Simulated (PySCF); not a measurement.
# C2H8GaNSi: the cost of one run

Programs: PySCF 2.14.0, with density-fitted response routines of our own. Each step states its level of theory. These are calculated values for one molecule in the gas phase, unless marked as measured. Atoms count from 0, in the outputs and in this text.

### 1 Starting geometry

13 atoms, charge 0, multiplicity 1; geometry from: UFF. The atoms were then displaced at random by about 0.03 Å, so the start is not that level's minimum.

Bonds of the start (Å): C0–Si1 1.93, Si1–C2 1.86, C2–N3 1.01, N3–Ga4 1.97, C0–H5 1.03, C0–H6 1.06, C0–H7 1.19, Si1–H8 1.52, Si1–H9 1.50, Ga4–H10 1.66, Ga4–H11 1.57, Ga4–H12 1.63.

### 2 Optimising the geometry at PBE0-D3(BJ)/def2-SVP

The job: settings as JSON, then the geometry in Å.

```
{"job": {"xc": "PBE0", "basis": "def2-SVP", "d3": "d3bj", "grid": 1, "shake": 0.03, "kind": "geom"}, "charge": 0, "multiplicity": 1}
C      2.591700    -0.739210    -0.054680
Si     1.347740     0.040340     1.195810
C     -0.354240     0.199090     0.454620
N     -1.250530     0.309340     0.009060
Ga    -3.064340     0.437890    -0.757490
H      3.532400    -0.741130     0.366490
H      2.197540    -1.670260    -0.377100
H      2.617880     0.023030    -0.966230
H      1.838560     1.398050     1.670880
H      1.301940    -0.841190     2.403000
H     -4.039130     1.253860     0.315720
H     -3.644550    -1.008270    -0.966370
H     -3.044340     1.286330    -2.150090
```

Run with:

```bash
OMP_NUM_THREADS=1 python probes_run.py task.json out
```

One launch serves the whole session: the jobs run in the order shown.

**Question.** How long does this first job take on 1 thread of Arm Neoverse V2, shared host, and how much memory does it need?

About 49 s, with a peak of 0.54 GiB.
